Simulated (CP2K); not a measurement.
# B3LYP/6-31G(d) (spherical functions) run of GaHCl2O (SMILES [OH][Ga]([Cl])[Cl])

What is the energy change on altering one bond length of GaHCl2O at B3LYP/6-31G* (spherical functions)? 

The results are computed with CP2K 2026.2.

4 further runs of the same task are left out: 3 that didn't finish, 1 set aside as unsound or not needed.

### Step 1. The structure to begin with

GaHCl2O has 5 atoms, charge 0, and is taken as a singlet. SMILES: `[OH][Ga]([Cl])[Cl]`. The coordinates come from a PBE0-D4/def2-TZVP relaxation.

Bond lengths: O1–Ga2 1.765 Å, Ga2–Cl3 2.109 Å, Ga2–Cl4 2.123 Å, O1–H5 0.961 Å. Angles: O1–Ga2–Cl3 118.8°, O1–Ga2–Cl4 120.6°, Cl3–Ga2–Cl4 120.6°, Ga2–O1–H5 112.9°.

### Step 2. The energy at B3LYP/6-31G(d) (spherical functions)

Input file calc.inp:

```
&GLOBAL
    PROJECT calc
    RUN_TYPE ENERGY
    PRINT_LEVEL MEDIUM
&END GLOBAL
&FORCE_EVAL
    METHOD QUICKSTEP
    &DFT
        BASIS_SET_FILE_NAME ./6_31gs.basis
        POTENTIAL_FILE_NAME POTENTIAL
        CHARGE 0
        MULTIPLICITY 1
        &QS
            METHOD GAPW
            EPS_DEFAULT 1.0E-10
        &END QS
        ! plane-wave cutoff in Ry
        &MGRID
            CUTOFF 280
            REL_CUTOFF 50
            NGRIDS 4
        &END MGRID
        ! isolated system
        &POISSON
            PERIODIC NONE
            POISSON_SOLVER MULTIPOLE
        &END POISSON
        ! SCF settings
        &SCF
            SCF_GUESS ATOMIC
            EPS_SCF 1.0E-07
            MAX_SCF 80
            ADDED_MOS 5
            &DIAGONALIZATION
                ALGORITHM STANDARD
            &END DIAGONALIZATION
            &MIXING
                METHOD DIRECT_P_MIXING
                ALPHA 0.4
            &END MIXING
        &END SCF
        ! exchange and correlation
        &XC
            &XC_FUNCTIONAL
                &HYB_GGA_XC_B3LYP
                &END HYB_GGA_XC_B3LYP
            &END XC_FUNCTIONAL
            ! exact exchange
            &HF
                FRACTION 0.2
                &SCREENING
                    EPS_SCHWARZ 1.0E-10
                    SCREEN_ON_INITIAL_P F
                &END SCREENING
                &INTERACTION_POTENTIAL
                    POTENTIAL_TYPE COULOMB
                &END INTERACTION_POTENTIAL
                &MEMORY
                    MAX_MEMORY 1050
                &END MEMORY
            &END HF
        &END XC
        &PRINT
            &MOMENTS
                PERIODIC F
                REFERENCE COM
                MAX_MOMENT 1
            &END MOMENTS
            &MO ON
                ENERGIES T
                OCCUPATION_NUMBERS T
                NDIGITS 6
                &EACH
                    QS_SCF 0
                &END EACH
                ADD_LAST NUMERIC
            &END MO
            &LOWDIN ON
            &END LOWDIN
            &HIRSHFELD OFF
            &END HIRSHFELD
        &END PRINT
    &END DFT
    ! structure
    &SUBSYS
        ! box in angstrom
        &CELL
            ABC [angstrom] 9.9 10.5 9.2
            PERIODIC NONE
        &END CELL
        &COORD
            O      0.254500     1.354600     0.245900
            Ga     0.118500    -0.394500     0.056800
            Cl     1.500000    -1.634900     1.057700
            Cl    -1.407900    -1.236300    -1.155800
            H     -0.415200     1.837400    -0.246000
        &END COORD
        &TOPOLOGY
            &CENTER_COORDINATES
            &END CENTER_COORDINATES
        &END TOPOLOGY
        &KIND O
            BASIS_SET 6-31Gs
            POTENTIAL ALL
            LEBEDEV_GRID 194
            RADIAL_GRID 100
        &END KIND
        &KIND Ga
            BASIS_SET 6-31Gs
            POTENTIAL ALL
            LEBEDEV_GRID 194
            RADIAL_GRID 100
        &END KIND
        &KIND Cl
            BASIS_SET 6-31Gs
            POTENTIAL ALL
            LEBEDEV_GRID 194
            RADIAL_GRID 100
        &END KIND
        &KIND H
            BASIS_SET 6-31Gs
            POTENTIAL ALL
            LEBEDEV_GRID 194
            RADIAL_GRID 100
        &END KIND
    &END SUBSYS
&END FORCE_EVAL
```

The run is started by

```
$ OMP_NUM_THREADS=1 cp2k.psmp -i calc.inp > calc.out 2>&1
```

Standard output:

```text
CP2K| version string:                                       CP2K version 2026.2
[...]
 GLOBAL| Method name                                                        CP2K
[...]
 GLOBAL| Run type                                                         ENERGY
[...]
 DFT| Spin restricted Kohn-Sham (RKS) calculation                            RKS
 DFT| Multiplicity                                                             1
[...]
 DFT| Charge                                                                   0
[...]
 FUNCTIONAL| HYB_GGA_XC_B3LYP:
[...]
 QS| Method:                                                                GAPW
[...]
 QS| Density cutoff [a.u.]:                                                140.0
[...]
 QS| Relative density cutoff [a.u.]:                                        25.0
[...]
                             - Atoms:                                          5
[...]
                             - Spherical basis functions:                     84
[...]
 Number of electrons:                                                         74
[...]
     1 P_Mix/Diag. 0.40E+00   25.4     1.13405566     -2921.3311582439 -2.92E+03
[...]
    15 DIIS/Diag.  0.89E-07    5.5     0.00000002     -2920.9640285708 -1.36E-12
  *** SCF run converged in    15 steps ***
[...]
  Overlap energy of the core charge distribution:               0.00000024677978
  Self energy of the core charge distribution:              -1025.25666105096661
  Core Hamiltonian energy:                                  -2023.91968743865550
  Hartree energy:                                             225.43726341339575
  Exchange-correlation energy:                                -18.99991813567254
  Hartree-Fock Exchange energy:                               -27.44277839990219
[...]
                     Mulliken Population Analysis
 #  Atom  Element  Kind  Atomic population                           Net charge
       1     O        1          8.677789                             -0.677789
       2     Ga       2         30.618158                              0.381842
       3     Cl       3         17.060615                             -0.060615
       4     Cl       3         17.083889                             -0.083889
       5     H        4          0.559548                              0.440452
 # Total charge                             74.000000                 -0.000000
[...]
  Dipole moment [Debye]
    X= -0.9770026E+00 Y=  0.1173714E+01 Z= -0.6978891E+00  Total=      1.6790436
 ENERGY| Total FORCE_EVAL ( QS ) energy [hartree]          -2920.964028570772825
[...]
```

Wall time 1.7 min (1 thread of Intel Xeon at 2.70GHz, shared host); peak memory 0.62 GiB.

### Step 3. The distorted shape

Input file gas.inp:

```
&GLOBAL
    PROJECT_NAME gas
    RUN_TYPE ENERGY
    PRINT_LEVEL MEDIUM
&END GLOBAL

&FORCE_EVAL
    METHOD QS
    &DFT
        BASIS_SET_FILE_NAME ./6_31gs.basis
        POTENTIAL_FILE_NAME POTENTIAL
        &QS
            METHOD GAPW
            EPS_DEFAULT 1.0E-10
        &END QS
        &MGRID
            CUTOFF 280
            REL_CUTOFF 50
            NGRIDS 4
        &END MGRID
        &POISSON
            PERIODIC NONE
            POISSON_SOLVER MULTIPOLE
        &END POISSON
        &SCF
            SCF_GUESS ATOMIC
            EPS_SCF 1.0E-07
            MAX_SCF 100
            ADDED_MOS 5
            &DIAGONALIZATION
                ALGORITHM STANDARD
            &END DIAGONALIZATION
            &MIXING
                METHOD DIRECT_P_MIXING
                ALPHA 0.4
            &END MIXING
        &END SCF
        # functional
        &XC
            &XC_FUNCTIONAL
                &HYB_GGA_XC_B3LYP
                &END HYB_GGA_XC_B3LYP
            &END XC_FUNCTIONAL
            # exact exchange
            &HF
                FRACTION 0.2
                &SCREENING
                    EPS_SCHWARZ 1.0E-10
                &END SCREENING
                &MEMORY
                    MAX_MEMORY 1050
                &END MEMORY
            &END HF
        &END XC
        &PRINT
            &MOMENTS
                PERIODIC F
                REFERENCE COM
                MAX_MOMENT 1
            &END MOMENTS
            &MO ON
                ENERGIES T
                OCCUPATION_NUMBERS T
                NDIGITS 6
                &EACH
                    QS_SCF 0
                &END EACH
                ADD_LAST NUMERIC
            &END MO
            &LOWDIN ON
            &END LOWDIN
            &HIRSHFELD OFF
            &END HIRSHFELD
            &MO_MOLDEN ON
                NDIGITS 8
            &END MO_MOLDEN
        &END PRINT
    &END DFT
    # structure
    &SUBSYS
        &CELL
            ABC 9.9 10.7 9.2
            PERIODIC NONE
        &END CELL
        &COORD
            O      0.589329     1.113215     0.491835
            Ga     0.453329    -0.635885     0.302735
            Cl     1.834829    -1.876285     1.303635
            Cl    -1.073071    -1.477685    -0.909865
            H     -0.415200     1.837400    -0.246000
        &END COORD
        &TOPOLOGY
            &CENTER_COORDINATES
            &END CENTER_COORDINATES
        &END TOPOLOGY
        &KIND O
            BASIS_SET 6-31Gs
            POTENTIAL ALL
            LEBEDEV_GRID 194
            RADIAL_GRID 100
        &END KIND
        &KIND Ga
            BASIS_SET 6-31Gs
            POTENTIAL ALL
            LEBEDEV_GRID 194
            RADIAL_GRID 100
        &END KIND
        &KIND Cl
            BASIS_SET 6-31Gs
            POTENTIAL ALL
            LEBEDEV_GRID 194
            RADIAL_GRID 100
        &END KIND
        &KIND H
            BASIS_SET 6-31Gs
            POTENTIAL ALL
            LEBEDEV_GRID 194
            RADIAL_GRID 100
        &END KIND
    &END SUBSYS
&END FORCE_EVAL
```

The run is started by

```
$ OMP_NUM_THREADS=1 cp2k.psmp gas.inp > gas.out
```

Standard output:

```text
CP2K| version string:                                       CP2K version 2026.2
[...]
 GLOBAL| Method name                                                        CP2K
[...]
 GLOBAL| Run type                                                         ENERGY
[...]
 DFT| Spin restricted Kohn-Sham (RKS) calculation                            RKS
 DFT| Multiplicity                                                             1
[...]
 DFT| Charge                                                                   0
[...]
 FUNCTIONAL| HYB_GGA_XC_B3LYP:
[...]
 QS| Method:                                                                GAPW
[...]
 QS| Density cutoff [a.u.]:                                                140.0
[...]
 QS| Relative density cutoff [a.u.]:                                        25.0
[...]
                             - Atoms:                                          5
[...]
                             - Spherical basis functions:                     84
[...]
 Number of electrons:                                                         74
[...]
     1 P_Mix/Diag. 0.40E+00   25.9     1.10372681     -2921.1211687733 -2.92E+03
[...]
    17 DIIS/Diag.  0.18E-06    5.4     0.00000007     -2920.8838614928 -3.64E-12
  *** SCF run converged in    17 steps ***
[...]
  Overlap energy of the core charge distribution:               0.00000019567305
  Self energy of the core charge distribution:              -1025.25666105096661
  Core Hamiltonian energy:                                  -2024.33017539604634
  Hartree energy:                                             225.80311332727015
  Exchange-correlation energy:                                -18.89147142324407
  Hartree-Fock Exchange energy:                               -27.40684349702751
[...]
                     Mulliken Population Analysis
 #  Atom  Element  Kind  Atomic population                           Net charge
       1     O        1          8.554473                             -0.554473
       2     Ga       2         30.613139                              0.386861
       3     Cl       3         17.060269                             -0.060269
       4     Cl       3         17.092359                             -0.092359
       5     H        4          0.679759                              0.320241
 # Total charge                             74.000000                  0.000000
[...]
  Dipole moment [Debye]
    X= -0.1108260E+01 Y=  0.1437065E+01 Z= -0.7861985E+00  Total=      1.9777525
 ENERGY| Total FORCE_EVAL ( QS ) energy [hartree]          -2920.883861492802225
[...]
```

Wall time 1.9 min (1 thread of Intel Xeon at 2.70GHz, shared host); peak memory 0.62 GiB.

### Step 4. Results

At B3LYP/6-31G* (spherical functions):

| quantity | value |
| --- | --- |
| first shape: total energy | -2920.96403 Eh |
| first shape: dipole moment | 1.68 D |
| first shape: HOMO energy | -9.02 eV |
| first shape: LUMO energy | -1.96 eV |
| first shape: HOMO–LUMO gap | 7.05 eV |
| distorted shape: total energy | -2920.88386 Eh |
| distorted shape: dipole moment | 1.98 D |
| distorted shape: HOMO energy | -8.83 eV |
| distorted shape: LUMO energy | -2.86 eV |
| distorted shape: HOMO–LUMO gap | 5.97 eV |
| energy change with the O1–H5 bond stretched from 0.961 to 1.442 Å | 2.181 eV |

In words: With the O1–H5 bond stretched from 0.961 to 1.442 Å the energy rises by 2.18 eV (210 kJ/mol). The first shape isn't relaxed at this level, so the change isn't measured from a minimum.
